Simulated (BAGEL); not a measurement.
# HF/STO-3G (density fitting with qzvpp-jkfit) run of C2H6Ge (SMILES C=[CH][GeH3])

What is the vertical ionisation energy of C2H6Ge at HF/STO-3G (density fitting with qzvpp-jkfit)? 

The results are computed with BAGEL 1.2.2.

5 further runs of the same task are left out: 5 that didn't finish. Runs told in other sessions of the task aren't counted.

## 1. The molecule

C2H6Ge has 9 atoms, charge 0, and is taken as a singlet. SMILES: `C=[CH][GeH3]`. The coordinates come from a PBE0-D4/def2-TZVP relaxation.

Bond lengths: C1–C2 1.327 Å, C2–Ge3 1.938 Å, C1–H4 1.086 Å, C1–H5 1.087 Å, C2–H6 1.088 Å, Ge3–H7 1.539 Å, Ge3–H8 1.538 Å, Ge3–H9 1.539 Å. Some angles: C1–C2–Ge3 123.1°, C1–C2–H6 118.8°, Ge3–C2–H6 118.1°, C2–C1–H4 122.0°, C2–C1–H5 121.9°, C2–Ge3–H7 110.6°, C2–Ge3–H8 108.6°, C2–Ge3–H9 110.6°, H4–C1–H5 116.1°, H7–Ge3–H8 109.5°.

## 2. The energy at HF/STO-3G (density fitting with qzvpp-jkfit)

File job.json:

```json
{ "bagel" : [

{
  "title" : "molecule",
  "basis" : "sto-3g",
  "df_basis" : "qzvpp-jkfit",
  "angstrom" : "true",
  "geometry" : [
    { "atom" : "C", "xyz" : [   -0.771400,    0.825400,   -1.091100 ] },
    { "atom" : "C", "xyz" : [    0.063900,    0.755000,   -0.061900 ] },
    { "atom" : "Ge", "xyz" : [    0.543400,   -0.913900,    0.798700 ] },
    { "atom" : "H", "xyz" : [   -1.239200,   -0.059100,   -1.514400 ] },
    { "atom" : "H", "xyz" : [   -1.027000,    1.772100,   -1.559600 ] },
    { "atom" : "H", "xyz" : [    0.503100,    1.673900,    0.320600 ] },
    { "atom" : "H", "xyz" : [    2.061800,   -1.150800,    0.712600 ] },
    { "atom" : "H", "xyz" : [   -0.196900,   -2.060900,    0.091100 ] },
    { "atom" : "H", "xyz" : [    0.150900,   -0.888300,    2.286800 ] }
  ]
},
{
  "title" : "hf"
},
{
  "title" : "print",
  "file" : "orbitals.molden",
  "orbitals" : "true"
}

]}
```

Run with:

```
BAGEL_NUM_THREADS=1 BAGEL job.json > job.out
```

The program printed:

```text
* using 1 threads per process

  ===============================================================
  ===============================================================

  *** Geometry ***

  { "atom" : "C", "xyz" : [     -1.457735,      1.559780,     -2.061880 ] },
  { "atom" : "C", "xyz" : [      0.120753,      1.426743,     -0.116974 ] },
  { "atom" : "Ge", "xyz" : [      1.026877,     -1.727021,      1.509324 ] },
  { "atom" : "H", "xyz" : [     -2.341749,     -0.111683,     -2.861801 ] },
  { "atom" : "H", "xyz" : [     -1.940749,      3.348784,     -2.947217 ] },
  { "atom" : "H", "xyz" : [      0.950721,      3.163213,      0.605846 ] },
  { "atom" : "H", "xyz" : [      3.896237,     -2.174697,      1.346619 ] },
  { "atom" : "H", "xyz" : [     -0.372087,     -3.894537,      0.172154 ] },
  { "atom" : "H", "xyz" : [      0.285160,     -1.678644,      4.321426 ] },

  Number of auxiliary basis functions:      524

  Since a DF basis is specified, we compute 2- and 3-index integrals:
    o Being stored without compression. Storage requirement is 0.005 GB

  Number of basis functions:       34
  Number of electrons      :       50

    * METHOD: MOLECULE                             0.19

  *** RHF ***

  === Nuclear Repulsion ===
   173.1679855131

      * DIIS with orbital gradients will be used.

  === RHF iteration (sto-3g) ===
      0      -2129.99990806          0.00498606           0.02
      1      -2130.01661339          0.00134890           0.02
      2      -2130.01790943          0.00011667           0.02
      3      -2130.01791600          0.00005245           0.02
      4      -2130.01791715          0.00000875           0.02
      5      -2130.01791721          0.00000187           0.02
      6      -2130.01791721          0.00000056           0.02
      7      -2130.01791721          0.00000010           0.03
      8      -2130.01791721          0.00000002           0.02
      9      -2130.01791721          0.00000000           0.02
    * SCF iteration converged.

    * Permanent dipole moment:
           (   -0.036533,     0.020205,    -0.047879) a.u.

    * METHOD: HF                                   0.33

    * METHOD: PRINT                                0.00

  ===============================================================
```

Wall time 0.66 s (1 thread of Arm Neoverse V2, shared host).

## 3. The doublet cation, same level

File job.json:

```json
{ "bagel": [

{
  "title": "molecule",
  "basis": "sto-3g",
  "df_basis": "qzvpp-jkfit",
  "angstrom": true,
  "geometry": [
    { "atom": "C", "xyz": [   -0.771400,    0.825400,   -1.091100 ] },
    { "atom": "C", "xyz": [    0.063900,    0.755000,   -0.061900 ] },
    { "atom": "Ge", "xyz": [    0.543400,   -0.913900,    0.798700 ] },
    { "atom": "H", "xyz": [   -1.239200,   -0.059100,   -1.514400 ] },
    { "atom": "H", "xyz": [   -1.027000,    1.772100,   -1.559600 ] },
    { "atom": "H", "xyz": [    0.503100,    1.673900,    0.320600 ] },
    { "atom": "H", "xyz": [    2.061800,   -1.150800,    0.712600 ] },
    { "atom": "H", "xyz": [   -0.196900,   -2.060900,    0.091100 ] },
    { "atom": "H", "xyz": [    0.150900,   -0.888300,    2.286800 ] }
  ]
},
{
  "title": "uhf",
  "charge": 1,
  "nopen": 1
},
{
  "title": "print",
  "file": "orbitals.molden",
  "orbitals": true
}

]}
```

Run with:

```
BAGEL_NUM_THREADS=1 BAGEL job.json > job.out
```

The program printed:

```text
* using 1 threads per process

  ===============================================================
  ===============================================================

  *** Geometry ***

  { "atom" : "C", "xyz" : [     -1.457735,      1.559780,     -2.061880 ] },
  { "atom" : "C", "xyz" : [      0.120753,      1.426743,     -0.116974 ] },
  { "atom" : "Ge", "xyz" : [      1.026877,     -1.727021,      1.509324 ] },
  { "atom" : "H", "xyz" : [     -2.341749,     -0.111683,     -2.861801 ] },
  { "atom" : "H", "xyz" : [     -1.940749,      3.348784,     -2.947217 ] },
  { "atom" : "H", "xyz" : [      0.950721,      3.163213,      0.605846 ] },
  { "atom" : "H", "xyz" : [      3.896237,     -2.174697,      1.346619 ] },
  { "atom" : "H", "xyz" : [     -0.372087,     -3.894537,      0.172154 ] },
  { "atom" : "H", "xyz" : [      0.285160,     -1.678644,      4.321426 ] },

  Number of auxiliary basis functions:      524

  Since a DF basis is specified, we compute 2- and 3-index integrals:
    o Being stored without compression. Storage requirement is 0.005 GB

  Number of basis functions:       34
  Number of electrons      :       50

    * METHOD: MOLECULE                             0.18

  *** Open-shell HF ***

  === Nuclear Repulsion ===
   173.1679855131

      * DIIS with orbital gradients will be used.

  === UHF iteration (sto-3g) ===
      0      -2129.68500636          0.02261710           0.05
      1      -2129.74826242          0.00521421           0.05
      2      -2129.75295859          0.00190861           0.05
      3      -2129.75377709          0.00085266           0.04
      4      -2129.75411418          0.00032574           0.05
      5      -2129.75417008          0.00015232           0.05
      6      -2129.75419057          0.00006932           0.05
      7      -2129.75419516          0.00002663           0.05
      8      -2129.75419600          0.00000223           0.05
      9      -2129.75419603          0.00000077           0.04
     10      -2129.75419604          0.00000029           0.05
     11      -2129.75419605          0.00000011           0.05
     12      -2129.75419605          0.00000004           0.05
     13      -2129.75419605          0.00000002           0.05
     14      -2129.75419605          0.00000002           0.05
     15      -2129.75419605          0.00000001           0.05
     16      -2129.75419605          0.00000000           0.04
    * SCF iteration converged.

    * S^2 (UHF) is 0.7548

    * Permanent dipole moment:
           (    0.801335,    -1.671019,     1.253344) a.u.

    * METHOD: UHF                                  0.88

    * METHOD: PRINT                                0.00

  ===============================================================
```

Wall time 1.2 s (1 thread of Arm Neoverse V2, shared host).

## 4. Summary of results

At HF/STO-3G (density fitting with qzvpp-jkfit):

| quantity | value |
| --- | --- |
| singlet C2H6Ge: total energy | -2130.01792 Eh |
| singlet C2H6Ge: dipole moment | 0.16 D |
| singlet C2H6Ge: HOMO energy | -8.48 eV |
| singlet C2H6Ge: LUMO energy | 8.54 eV |
| singlet C2H6Ge: HOMO–LUMO gap | 17.01 eV |
| doublet cation: total energy | -2129.75420 Eh |
| doublet cation: ⟨S²⟩ | 0.755 |
| vertical ionisation energy (to the doublet cation) | 7.176 eV |

Removing an electron at fixed nuclei costs 7.18 eV (692 kJ/mol). −ε(HOMO) before ionisation, 8.48 eV, is 1.30 eV above this ionisation energy. In a minimal basis such a difference can be off by several eV, whatever the method.
